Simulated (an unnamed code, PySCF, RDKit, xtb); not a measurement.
# GaSiH5O3: which of the isomers drawn lies lowest?

Which of a sample of isomers of GaSiH5O3 is the most stable in the gas at 298.15 K, and what are its properties? The sample is small against all isomers, and the most stable one of this formula need not be in it. One structure proposed beforehand is put among the starts (marked given), to see whether the search confirms or beats it.

The funnel: GFN2-xTB relaxations, single points with a density functional, relaxations at PBE0-D4/def2-SVP, harmonic vibrations (at GFN2-xTB), and a last energy at a higher level. All values are calculated.

4 further runs of the same task are left out: 4 set aside as unsound or not needed.

## 1. Drawing up candidates

Isomers were drawn by moving bonds and hydrogen atoms under normal valences; this is a sample, not all of them. O–O, O–halogen and N–halogen bonds and N–N–N chains are not drawn. That gives 6 candidates.

| label | SMILES | spin |
| --- | --- | --- |
| c145 | [OH][Ga]([OH])[O][SiH3] | singlet |
| c306 | O[SiH2][O][GaH][OH] | singlet |
| c322 | O[SiH](O)[O][GaH2] | singlet |
| c594 | O[SiH2][Ga]([OH])[OH] | singlet |
| c719 | [OH][GaH][SiH](O)O | singlet |
| c978 | O[Si](O)(O)[GaH2] | singlet |

Candidates are built by distance geometry, with a force field where one applies, in up to four conformers (letters a to d).

## 2. First filter: tight binding

All 21 starts are relaxed the same way. One of them, c594b (drawn by moving bonds, embedded by distance geometry), in full:

Input file start.xyz:

```xyz
10
c594b
Ga    -2.250811    -1.680855    -1.225768
O     -4.577147    -0.040301     0.294411
O     -2.243382    -2.502053     0.655604
O     -0.278180    -2.041426    -1.439964
Si    -3.352361     0.375320    -0.808060
H     -4.631600    -0.980865     0.436474
H     -2.408022     1.237598    -0.104594
H     -3.992895     1.060775    -1.935323
H     -2.022333    -1.710140     1.221097
H      0.117413    -1.706546    -0.638835
```

Launch:

```bash
$ xtb start.xyz --gfn 2 --opt
```

The log of the run, shortened:

```text
* xtb version 6.7.1
[...]
          :  # basis functions                  37          :
[...]
          :  # electrons                        30          :
[...]
          :  Hamiltonian                  GFN2-xTB          :
[...]
          :  net charge                          0          :
          :  unpaired electrons                  0          :
[...]
   *** convergence criteria satisfied after 13 iterations ***
[...]
   *** GEOMETRY OPTIMIZATION CONVERGED AFTER 55 ITERATIONS ***
[...]
   *** convergence criteria satisfied after 3 iterations ***
[...]
         ::                     SUMMARY                     ::
         :::::::::::::::::::::::::::::::::::::::::::::::::::::
         :: total energy             -17.818970055067 Eh    ::
         :: gradient norm              0.000650863370 Eh/a0 ::
         :: HOMO-LUMO gap              4.560375070575 eV    ::
         ::.................................................::
         :: SCC energy               -17.918947768556 Eh    ::
         :: -> isotropic ES            0.113000563902 Eh    ::
         :: -> anisotropic ES          0.000458397965 Eh    ::
         :: -> anisotropic XC         -0.000391533216 Eh    ::
         :: -> dispersion             -0.005323643376 Eh    ::
         :: repulsion energy           0.099977713489 Eh    ::
         :: add. restraining           0.000000000000 Eh    ::
         :: total charge               0.000000000000 e     ::
         :::::::::::::::::::::::::::::::::::::::::::::::::::::
[...]
        15        2.0000           -0.3962095             -10.7814 (HOMO)
        16                         -0.2286188              -6.2210 (LUMO)
[...]
          | TOTAL ENERGY              -17.818970055067 Eh   |
          | GRADIENT NORM               0.000650863370 Eh/α |
          | HOMO-LUMO GAP               4.560375070575 eV   |
           -------------------------------------------------
[...]
```

Hardware: 2 threads of Intel Xeon 6975P-C (Granite Rapids), shared host.

## 3. Distinct minima at GFN2-xTB

21 of the 21 relaxations converged; 1 ended on a minimum already found. 20 distinct structures remain:

| label | start | SMILES after | spin | energy (kcal/mol) | note |
| --- | --- | --- | --- | --- | --- |
| c322a | drawn | [OH][SiH]1[O][GaH2][OH]1 ‡ | singlet | 0.0 | bonds changed |
| c306b | drawn | [OH][GaH]1[O][SiH2][OH]1 ‡ | singlet | 1.0 | bonds changed |
| c306d | drawn | O[SiH2][O][GaH][OH] | singlet | 7.8 |  |
| c306a | drawn | O[SiH2][O][GaH][OH] | singlet | 8.0 |  |
| c322b | drawn | O[SiH](O)[O][GaH2] | singlet | 8.6 |  |
| c322c | drawn | O[SiH](O)[O][GaH2] | singlet | 8.7 |  |
| c322d | drawn | O[SiH](O)[O][GaH2] | singlet | 9.4 |  |
| c306c | drawn | O[SiH2][O][GaH][OH] | singlet | 9.7 |  |
| c145b | drawn | [OH][Ga]([OH])[O][SiH3] | singlet | 22.2 |  |
| c145a | given | [OH][Ga]([OH])[O][SiH3] | singlet | 23.1 |  |
| c145d | drawn | [OH][Ga]([OH])[O][SiH3] | singlet | 23.2 |  |
| c145c | drawn | [OH][Ga]([OH])[O][SiH3] | singlet | 23.2 |  |
| c594b | drawn | O[SiH2][Ga]([OH])[OH] | singlet | 26.3 |  |
| c594a | drawn | O[SiH2][Ga]([OH])[OH] | singlet | 27.4 |  |
| c594c | drawn | O[SiH2][Ga]([OH])[OH] | singlet | 28.1 |  |
| c594d | drawn | O[SiH2][Ga]([OH])[OH] | singlet | 28.2 |  |
| c719b | drawn | [OH][GaH][SiH](O)O | singlet | 31.3 |  |
| c719c | drawn | [OH][GaH][SiH](O)O | singlet | 31.4 |  |
| c719a | drawn | [OH][GaH][SiH](O)O | singlet | 31.8 |  |
| c978a | drawn | [OH][GaH2][Si]([OH])[OH] ‡ | singlet | 33.4 | bonds changed |

‡ marks the bonded skeleton alone, with all bonds drawn single: no Lewis structure was assigned that passes a check against the bond lengths.

## 4. Single points on the low minima

A choice of the minima (the low ones first, few conformers of a pattern, up to a cap) and the lowest that fell apart get a single point at r2SCAN-D4/def2-SVP on the tight-binding geometry, and one at HF/STO-3G for comparison. The lowest singlets are also tried as triplets at the same geometry (label ending in t). Within 30 kcal/mol but not screened, among others: c322d, c306c, c145d, c145c, c594c, c594d. The first, c145a:

Input file input.yaml:

```yaml
crystal:
  periodic: [false, false, false]
  atoms:
    - {symbol: Ga, position_ang: [-0.077420, -1.354690, -0.185010]}
    - {symbol: O, position_ang: [-1.748060, -1.804610, -0.153820]}
    - {symbol: O, position_ang: [1.143840, -2.549990, -0.455010]}
    - {symbol: O, position_ang: [0.449640, 0.295520, 0.052520]}
    - {symbol: Si, position_ang: [0.188220, 1.890390, 0.258220]}
    - {symbol: H, position_ang: [-2.414340, -1.136180, 0.009200]}
    - {symbol: H, position_ang: [2.049840, -2.235620, -0.460170]}
    - {symbol: H, position_ang: [-0.609870, 2.385100, -0.867710]}
    - {symbol: H, position_ang: [-0.529240, 2.081880, 1.522560]}
    - {symbol: H, position_ang: [1.547390, 2.428190, 0.279200]}
basis:
  gaussian:
    orbitals: def2-SVP
scf:
  lower_state_search: off
output: {orbitals: {seedname: orbitals}}
hamiltonian:
  xc: r2scan
  dispersion: d4
```

Launch:

```bash
$ dft run input.yaml --threads 2 --pin off --max-ram 5220MiB --events-out events.jsonl --progress --plain --runs-dir runs
```

The log of the run, shortened:

```text
Warning: RAYON_NUM_THREADS=2 ignored (pool sized by the plan → 2); use --threads N
Functional definition: r2SCAN
  name "r2SCAN"
[...]
1270 factors; their error is unknown
[...]
mean field -66463.13908421 eV, -2442.4753110110 hartree, gradient 7.8e-6 eV, S^2 0.000000; 0 other end points of the search recorded, 0 dependent functions left out
reference -66463.13909724 eV, -2442.4753114899 hartree; 37, 37 occupied and 80, 80 virtual orbitals, 1270 factors
Total energy: -66463.19067859 eV, -2442.4772070695 hartree
Checks for a lower state left out: stability, starts, cluster_reference, orbital_swaps, neighbouring_geometries, increment
```

Wall time 1.1 s (2 threads of Intel Xeon 6975P-C (Granite Rapids), shared host); peak memory 0.16 GiB.

Relative energies in kcal/mol, each column from its lowest structure that stays in one piece:

| label | SMILES | spin | GFN2-xTB | HF/STO-3G | r2SCAN-D4/def2-SVP |
| --- | --- | --- | --- | --- | --- |
| c322a | [OH][SiH]1[O][GaH2][OH]1 ‡ | singlet | 0.0 | 0.0 | 0.0 |
| c322c | O[SiH](O)[O][GaH2] | singlet | 8.7 | 14.7 | 6.7 |
| c322b | O[SiH](O)[O][GaH2] | singlet | 8.6 | 15.1 | 6.8 |
| c306b | [OH][GaH]1[O][SiH2][OH]1 ‡ | singlet | 1.0 | 5.2 | 16.9 |
| c306d | O[SiH2][O][GaH][OH] | singlet | 7.8 | 15.5 | 20.5 |
| c306a | O[SiH2][O][GaH][OH] | singlet | 8.0 | 16.3 | 20.7 |
| c145b | [OH][Ga]([OH])[O][SiH3] | singlet | 22.2 | 10.7 | 30.1 |
| c145a | [OH][Ga]([OH])[O][SiH3] | singlet | 23.1 | 12.8 | 31.7 |
| c594a | O[SiH2][Ga]([OH])[OH] | singlet | 27.4 | 45.0 | 46.8 |
| c594b | O[SiH2][Ga]([OH])[OH] | singlet | 26.3 | 61.7 | 52.0 |
| c322ct | O[SiH](O)[O][GaH2] | triplet | – | – | 114.8 |
| c322at | [OH][SiH]1[O][GaH2][OH]1 ‡ | triplet | – | – | 136.4 |

‡ marks the bonded skeleton alone, with all bonds drawn single: no Lewis structure was assigned that passes a check against the bond lengths.

Measured from c322a, GFN2-xTB misplaces c594b by 26 kcal/mol against r2SCAN-D4/def2-SVP, so minima dropped on its energies alone could hide the lowest isomer.

## 5. A second chance for lost patterns

Some ordinary bonding patterns rearranged or fell apart under GFN2-xTB. Their starts are relaxed at r2SCAN-D4/def2-SVP instead (label ending in r). The first, c978ar:

Input file input.yaml:

```yaml
basis:
  gaussian: {orbitals: def2-SVP}
crystal:
  periodic: [false, false, false]
  atoms:
    - {symbol: Ga, position_ang: [-1.338308, -0.405971, 0.005546]}
    - {symbol: O, position_ang: [-2.029346, 2.542715, -1.306952]}
    - {symbol: O, position_ang: [-2.551536, 0.287706, -2.900340]}
    - {symbol: O, position_ang: [-4.357496, 0.929503, -0.955723]}
    - {symbol: Si, position_ang: [-2.663344, 0.981908, -1.409746]}
    - {symbol: H, position_ang: [-1.095385, 2.531881, -1.540483]}
    - {symbol: H, position_ang: [-1.970128, -0.512221, -2.957093]}
    - {symbol: H, position_ang: [-4.871522, 0.937239, -1.715982]}
    - {symbol: H, position_ang: [-0.098522, -0.628408, -0.495907]}
    - {symbol: H, position_ang: [-1.716717, -0.649376, 1.490364]}
hamiltonian: {xc: r2scan, dispersion: d4}
scf: {lower_state_search: "off"}
relax: {f_tol: 0.01}
output: {orbitals: {seedname: orbitals}}
```

Launch:

```bash
$ dft run input.yaml --threads 2 --pin off --max-ram 5220MiB --events-out events.jsonl --progress --plain --runs-dir runs
```

The log of the run, shortened:

```text
Warning: RAYON_NUM_THREADS=2 ignored (pool sized by the plan → 2); use --threads N
[...]
[... 2 set-up lines as earlier in the session ...]
[...]
1270 factors; their error is unknown
[...]
mean field -66462.40246962 eV, -2442.4482409241 hartree, gradient 1.3e-6 eV, S^2 0.000000; 0 other end points of the search recorded, 0 dependent functions left out
[...]
reference -66462.40248222 eV, -2442.4482413872 hartree; 37, 37 occupied and 80, 80 virtual orbitals, 1270 factors
[...]
Atom 6 at    -1.846631    -0.214448    -3.287376 Å, force     0.002533    -0.004325    -0.000355 eV/Å
Atom 7 at    -4.757532     1.017771    -1.505490 Å, force    -0.002952     0.002011    -0.001535 eV/Å
Atom 8 at    -0.942082    -1.935212    -0.163171 Å, force     0.001698    -0.001404    -0.000975 eV/Å
Atom 9 at    -0.971231     0.048904     1.624484 Å, force     0.001918     0.000561     0.001731 eV/Å
Dipole moment:     0.024220     0.047961    -0.365759 e Å
Checks for a lower state left out: stability, starts, cluster_reference, orbital_swaps, neighbouring_geometries, increment
```

Run time: 38 s. Hardware: 2 threads of Intel Xeon 6975P-C (Granite Rapids), shared host; peak memory 0.17 GiB.

Energies at r2SCAN-D4/def2-SVP after that relaxation, from the lowest structure of the screen (which was not relaxed at this level):

| label | SMILES | spin | energy (kcal/mol) |
| --- | --- | --- | --- |
| c978ar | O[Si](O)(O)[GaH2] | singlet | 24.6 |

(Continued in part 2 of 3.)
